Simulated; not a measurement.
# MgO2: what a guessed cell relaxes into, part 2 of 3

Where does this trial cell of MgO2 go when cell and atoms are let free?

DFT PBE, scalar-relativistic, plane waves, PAW. Earlier steps stand in the parts before.

**5. Coarse relaxation, continued**

The end of the coarse run is made exact in the group found at a tolerance of 0.06 Å and reduced to its primitive cell.

Contents of input.yaml:

```yaml
crystal:
  lattice:
    - [3.1941935394, 0.0, 0.0]
    - [-1.5970967697, 2.7662527497, 0.0]
    - [0.0, 0.0, 7.014451116]
  atoms:
    - { symbol: Mg, position: [0.0, 0.0, 0.5] }
    - { symbol: Mg, position: [0.0, 0.0, 0.0] }
    - { symbol: O, position: [0.3333333333, 0.6666666667, 0.1438304388] }
    - { symbol: O, position: [0.6666666667, 0.3333333333, 0.6438304388] }
    - { symbol: O, position: [0.3333333333, 0.6666666667, 0.3561695612] }
    - { symbol: O, position: [0.6666666667, 0.3333333333, 0.8561695612] }
basis:
  ecutwfc: 420
kpoints:
  mp_grid: { grid: [6, 6, 4] }
hamiltonian:
  xc: pbe
scf:
  occupations: { method: gaussian, width: 0.1 }
  lower_state_search: "off"
output:
  forces: true
  stress: true
  eigenvalues: true
relax:
  adjacent_minimum: "off"
  f_tol: 0.04
  max_steps: 70
  cell: { stress_tol: 0.4 }
```

Run with:

```
> dft run input.yaml --threads 1 --pin off --max-ram 2560MiB --backend cpu --events-out ev --progress --plain --runs-dir out
```

Output:

```text
Warning: RAYON_NUM_THREADS=1 ignored (pool sized by the plan → 1); use --threads N
Engine: dft, x86_64-unknown-linux-gnu
Pseudopotentials: kind: paw
Pseudopotential: Mg, paw, valence charge 10, recommended cutoff 420 eV (normal), Mg.paw
Pseudopotential: O, paw, valence charge 6, recommended cutoff 420 eV (normal), O.paw
Functional definition: PBE
  parameter kappa = 0.804
  parameter beta = 0.06672455060314922
  exchange = pbe_x(kappa = kappa, mu = beta*pi^2/3)
  correlation = pbe_c(beta = beta)
Crystal: 6 atoms, lattice volume = 61.979 Å³
Basis set: ecut = 420 eV, 1199 PW (Γ), exchange–correlation on 48×48×96 points (8 copies of the dense FFT grid, shifted against one another)
Bands: 28, of which v1, the nominal top of the filled ones, is band 22 counted from 1 (21 counted from 0)
Symmetry: 24 space group operations
Space group: P63/mmc (ITA 194), of the structure as read, at distance tolerance 4.0e-5 Å
k-points: 21 of 144
Non-local potential: Mg, projectors of the file, l = 0: 3, l = 1: 2, l = 2: 1
Non-local potential: O, projectors of the file, l = 0: 2, l = 1: 2, l = 2: 1
PAW form: soft (Blöchl's): semilocal exchange-correlation on the pseudo side does not see the compensation charge
PAW one-centre angular grid: Mg, 110 points (default); XC on 64 Gauss nodes
PAW one-centre angular grid: O, 110 points (default); XC on 64 Gauss nodes
Initial density: superposition of atomic densities (neutral atoms: chi_scale 0, normalization atom), corrected by the library's trained network
Initial wavefunctions: pseudopotential atomic-orbital guess
Functional: x = pbe(κ = 0.804, μ = 0.2195149727645171), c = pbe(β = 0.06672455060314922)
SCF iter   1: F=—  HF=-6117.070659 eV  |F-HF|=—  |Δ(HF+E_count)|=         —  Δρ=5.10e-3  dr2=8.67e-3  ethr=1.77e-3  ⟨swp⟩=5.5  Hψ=2544  notcnv=0
preconditioner: auto → Resta (q_TF=auto, 2.577 Å⁻¹)  ε∞=3.7  [insulator: Δε(μ)=2.344 eV  Ē_g=15.166 eV  σ=0.100 eV  W_gap=1.00  n_scr=22 (ndim 8)  ℏωp=25.0 eV  f_vac=0.035  D(μ)=0.00/eV (n_scr^D=0)  ε∞_Penn≈3.7]
SCF iter   2: F=—  HF=-6117.070148 eV  |F-HF|=—  |Δ(HF+E_count)|=   5.11e-4  Δρ=2.79e-3  dr2=2.28e-3  ethr=1.97e-5  ⟨swp⟩=2.0  Hψ=1174  notcnv=0
SCF iter   3: F=—  HF=-6117.070525 eV  |F-HF|=—  |Δ(HF+E_count)|=   3.77e-4  Δρ=4.67e-4  dr2=1.26e-4  ethr=5.19e-6  ⟨swp⟩=2.0  Hψ=756  notcnv=0
SCF iter   4: F=—  HF=-6117.070524 eV  |F-HF|=—  |Δ(HF+E_count)|=   1.32e-6  Δρ=1.49e-4  dr2=1.91e-5  ethr=2.86e-7  ⟨swp⟩=2.0  Hψ=998  notcnv=0
SCF iter   5: F=—  HF=-6117.070463 eV  |F-HF|=—  |Δ(HF+E_count)|=   6.06e-5  Δρ=6.20e-5  dr2=1.52e-6  ethr=4.33e-8  ⟨swp⟩=2.0  Hψ=942  notcnv=0
SCF iter   6: F=—  HF=-6117.070464 eV  |F-HF|=—  |Δ(HF+E_count)|=   8.45e-7  Δρ=2.31e-5  dr2=3.09e-7  ethr=3.46e-9  ⟨swp⟩=2.0  Hψ=1008  notcnv=0
SCF iter   7: F=-6117.070464 eV  HF=-6117.070464 eV  |F-HF|=8.81e-9  |Δ(HF+E_count)|=   1.07e-7  Δρ=3.00e-6  dr2=3.16e-9  ethr=2.27e-10  ⟨swp⟩=7.9  Hψ=2393  notcnv=0
SCF 1 converged in 7 iterations: F = -6117.070464 eV  dr2 = 3.16e-9
relax step   1: F+E_penalty+E_count = -6117.07046383 eV  Δ(F+E_penalty+E_count) = +0.000e0 eV  max|allowed force component| = 3.944e-4 eV/Å  Δτ_max = 0.0000 Å  P = +0.002 GPa  Ω = 61.979 Å³  (7 SCF iters, dr2 threshold 1.00e-7 eV, accepted)
Initial density: handed on by an earlier stage of this run
Initial wavefunctions: pseudopotential atomic-orbital guess (no wavefunctions were taken with the density)
iter 1 solved again at ethr=3.25e-8 eV; its pass at ethr=3.10e-3 eV (dr2=1.43e-5 eV) is discarded
SCF iter   1: F=—  HF=-6117.070536 eV  |F-HF|=—  |Δ(HF+E_count)|=         —  Δρ=3.49e-6  dr2=4.08e-9  ethr=3.25e-8  ⟨swp⟩=3.0  Hψ=4173  notcnv=0
preconditioner: auto → Resta (q_TF=auto, 2.577 Å⁻¹)  ε∞=3.7  [insulator: Δε(μ)=2.311 eV  Ē_g=15.178 eV  σ=0.100 eV  W_gap=1.00  n_scr=22 (ndim 8)  ℏωp=25.0 eV  f_vac=0.043  D(μ)=0.00/eV (n_scr^D=0)  ε∞_Penn≈3.7]
SCF iter   2: F=—  HF=-6117.070464 eV  |F-HF|=—  |Δ(HF+E_count)|=   7.26e-5  Δρ=2.55e-6  dr2=1.55e-9  ethr=8.73e-12  ⟨swp⟩=4.2  Hψ=3083  notcnv=0
SCF iter   3: F=-6117.070464 eV  HF=-6117.070464 eV  |F-HF|=1.48e-9  |Δ(HF+E_count)|=   3.01e-9  Δρ=1.25e-6  dr2=4.97e-10  ethr=3.51e-12  ⟨swp⟩=2.4  Hψ=1842  notcnv=0
SCF 2 converged in 3 iterations: F = -6117.070464 eV  dr2 = 4.97e-10
relax step   2: F+E_penalty+E_count = -6117.07046383 eV  Δ(F+E_penalty+E_count) = -1.150e-9 eV  max|allowed force component| = 4.095e-4 eV/Å  Δτ_max = 0.0000 Å  P = +0.002 GPa  Ω = 61.979 Å³  stress off target by 5.10e-2 GPa  SCF on the basis re-selected at this cell (its energy is not comparable with the rows above)  (3 SCF iters)
basis re-selected at this cell: Δ(F+E_penalty+E_count) = -1.150e-9 eV, ΔP = -0.000 GPa vs the last step (what re-selecting the basis moved, of the pressure what is left beyond the Pulay correction that the steps carried, after the strain that the cell walked since its last selection, with what the two solves' SCF thresholds leave and, on support functions, any second-order correction that the steps lacked; it is no measure of the basis error at this ecutwfc). This SCF's stress stands 5.10e-2 GPa from its target on what of the cell is left free (relax.cell.stress_tol is 4.00e-1 GPa) and its largest allowed force component is 4.09e-4 eV/Å (relax.f_tol is 4.00e-2 eV/Å): within both
SCF converged after 3 iterations
Free energy (F): -6117.070464 eV
Harris-Foulkes:  -6117.070464 eV  (|F-HF|=1.48e-9)
Internal energy: -6117.070464 eV  (E = F + TS)
E sigma→0 (E₀):  -6117.070464 eV
Fermi energy:    7.618250 eV
--- Per-component energies (eV) ---
  E_band       = -707.620064
  E_kinetic    = 853.109410
  E_local      = -4284.551027  (includes V_loc(G=0)·N_el)
  E_nonlocal   = 383.123568
  E_hartree    = 1494.356859
  E_xc         = -353.875487
  E_vxc        = -452.330482  (∫ρ·V_xc dr)
  E_paw        = -1215.111634  (= ΣΔE_a)
  E_vpaw       = -195.695130  (= ΣTr[D̂ρ^β])
  E_aug_tail   = 0.009825  (compensation charges beyond the density's cutoff)
  E_ewald      = -2994.131978
  E_smearing   = -0.000000  (= −TS)
  E_closure    = -0.000000  (closes the sum)
  Σ components = -6117.070464   (vs F -6117.070464, Δ=0.00e0)
--- Forces (eV/Å), atoms counted from 1 ---
  atom   1  Mg     0.00000000     0.00000000     0.00000000
  atom   2  Mg     0.00000000     0.00000000     0.00000000
  atom   3  O     -0.00000000     0.00000000    -0.00040950
  atom   4  O      0.00000000    -0.00000000    -0.00040950
  atom   5  O      0.00000000     0.00000000     0.00040950
  atom   6  O      0.00000000    -0.00000000     0.00040950
  max |Σ_I F_I| component: 5.20e-18 eV/Å
--- Stress (GPa, compression-positive) ---
        0.028865       0.000000      -0.000000
        0.000000       0.028865       0.000000
       -0.000000       0.000000      -0.050995
  P = ⅓ Tr σ = 0.0022 GPa (0.022 kbar)
--- Band table (eV; the first three rows and the last of 21) ---
  k-point 0: bands = ["-67.0866", "-67.0864", "-33.8646", "-33.8577", "-33.8249", "-33.8249", "-33.8244", "-33.8244", "-14.8416", "-14.3449", "-9.7306", "-8.1368", "-1.1962", "1.5101", "2.6418", "2.6418", "3.1429", "3.1429", "5.6774", "5.6774", "6.4613", "6.4613", "8.7722", "11.1397", "11.4020", "11.6200", "15.9183", "18.6157"]
  k-point 1: bands = ["-67.0866", "-67.0865", "-33.8636", "-33.8587", "-33.8248", "-33.8248", "-33.8245", "-33.8245", "-14.7787", "-14.4297", "-9.5137", "-8.3981", "-0.8088", "1.0780", "2.7022", "2.7022", "3.0531", "3.0531", "5.8067", "5.8067", "6.3567", "6.3567", "9.0590", "10.4509", "11.8686", "11.9923", "15.8546", "17.2580"]
  k-point 2: bands = ["-67.0865", "-67.0865", "-33.8612", "-33.8612", "-33.8247", "-33.8247", "-33.8247", "-33.8247", "-14.6149", "-14.6149", "-8.9768", "-8.9768", "0.1148", "0.1148", "2.8638", "2.8638", "2.8638", "2.8638", "6.0936", "6.0936", "6.0936", "6.0936", "9.6951", "9.6951", "12.2312", "12.2312", "16.0818", "16.0818"]
  k-point 20: bands = ["-67.0840", "-67.0840", "-33.8542", "-33.8542", "-33.8483", "-33.8483", "-33.8480", "-33.8480", "-14.2326", "-14.2326", "-8.5729", "-8.5729", "0.1965", "0.1965", "1.2142", "1.2142", "1.4444", "1.4444", "5.1007", "5.1007", "5.2661", "5.2661", "10.4048", "10.4048", "16.2009", "16.2009", "17.6039", "17.6039"]
--- Relaxed structure (1 steps of the walk, 1 accepted, 1 SCFs on fresh bases) ---
  F+E_penalty+E_count = -6117.07046383 eV   max|allowed force component| = 4.095e-4 eV/Å   (the final SCF, on the basis selected at the relaxed cell)
  cell:  # Å, volume = 61.9793 Å³
    - [3.1941935393858376, 0.0, 0.0]
    - [-1.5970967696929188, 2.7662527497122653, 0.0]
    - [0.0, 0.0, 7.014451116]
  atoms:
    - { symbol: Mg, position: [0.0, 0.0, 0.5000000000000001] }
    - { symbol: Mg, position: [0.0, 0.0, 0.0] }
    - { symbol: O, position: [0.33333333333333337, 0.6666666666666667, 0.14383043880000002] }
    - { symbol: O, position: [0.6666666666666667, 0.33333333333333337, 0.6438304388000001] }
    - { symbol: O, position: [0.33333333333333337, 0.6666666666666667, 0.35616956120000004] }
    - { symbol: O, position: [0.6666666666666667, 0.33333333333333337, 0.8561695612000001] }
```

Wall time 8.9 s (1 thread of Intel Xeon at 2.50GHz (Skylake/Cascade Lake), shared host); peak memory 0.35 GiB.

Step by step:

| step | E - E(step 1) (eV/cell) | largest force component (eV/Å) | pressure (GPa) | volume (Å³) |
| --- | --- | --- | --- | --- |
| 1 | 0.0000 | 0.0004 | 0.00 | 61.98 |
| 2 | 0.0000 | 0.0004 | 0.00 | 61.98 |

Step 1 is the start. Step 2 repeats the geometry before it on a plane-wave basis chosen anew for that cell, so its energy need not be comparable with the rows above.

|  | before | after | change |
| --- | --- | --- | --- |
| a (Å) | 3.194 | 3.194 | 0.0 % |
| b (Å) | 3.194 | 3.194 | 0.0 % |
| c (Å) | 7.014 | 7.014 | 0.0 % |
| volume (Å³/atom) | 10.33 | 10.33 | 0.0 % |
| shortest distance (Å) | 1.489 | 1.489 | 0.0 % |
| space group (0.01 Å) | P6_3/mmc | P6_3/mmc | same |

Forces and stress were held to the start's 24 operations: a distortion of lower symmetry was not tested.

(Continued in part 3 of 3.)
